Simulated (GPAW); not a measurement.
## MoSe: band structure with LDA

The system is MoSe.

```
CELL_PARAMETERS angstrom
3.47067 0.00000 0.00000
-1.73533 3.00569 0.00000
0.00000 0.00000 4.37280
ATOMIC_POSITIONS crystal
Mo 0.66667 0.33333 0.02544
Se 0.33333 0.66667 0.11843
```

The cell was built by a generator and needn't be a form met in nature.

```yaml
Program: GPAW 26.7.0
Task: band structure
Functional: LDA
Potentials_or_basis: the program's PAW data sets (release 1.2.1) made for this functional
Cutoff: 600 eV
Basis: pw
k_mesh: 9 × 9 × 6
Occupations: fermi-dirac, width 0.05 eV
Spin: no spin polarisation
Maxiter: 150
Band_path: GMKGALHA,LM,KH
Band_points: 100
```

| Property | Result |
| --- | --- |
| Pressure | 60.6 GPa |
| Largest force | 5.528 eV/Å |
| Band gap along the path | none (metal or under the smearing width) |

Forces in eV/Å, atoms in the order of the input:
```
Mo   0.000  0.000 -5.528
Se   0.000  0.000  5.528
```

Stress tensor (GPa, compression positive):
```
91.17  0.00  0.00
 0.00 91.17  0.00
 0.00  0.00 -0.68
```

Levels at the corners of the path, in eV from the Fermi level:
```csv
point,band 7,band 8,band 9,band 10,band 11,band 12,band 13,band 14
Γ,-6.32,-4.52,-0.78,0.14,0.14,4.47,7.16,8.31
M,-4.07,-3.80,-0.65,-0.46,0.00,2.41,2.41,5.55
K,-4.54,-4.54,-2.32,-0.27,0.32,1.73,3.72,7.74
Γ,-6.32,-4.52,-0.78,0.14,0.14,4.47,7.16,8.31
A,-6.31,-5.26,0.01,0.01,0.58,5.09,5.99,8.24
L,-4.48,-3.81,-0.43,-0.13,0.24,2.39,2.53,4.80
H,-4.68,-4.52,-2.35,0.15,0.99,2.33,3.68,4.19
A,-6.31,-5.26,0.01,0.01,0.58,5.09,5.99,8.24
L,-4.48,-3.81,-0.43,-0.13,0.24,2.39,2.53,4.80
M,-4.07,-3.80,-0.65,-0.46,0.00,2.41,2.41,5.55
K,-4.54,-4.54,-2.32,-0.27,0.32,1.73,3.72,7.74
H,-4.68,-4.52,-2.35,0.15,0.99,2.33,3.68,4.19
```

Wall time 64 s on 1 thread of Arm Neoverse V1, on a shared host, peak memory 0.31 GiB.

Caveat: the pressure on the cell as given is tens of GPa; forces of over 1 eV/Å show positions far from the minimum, so gaps and moduli don't describe the material at rest.
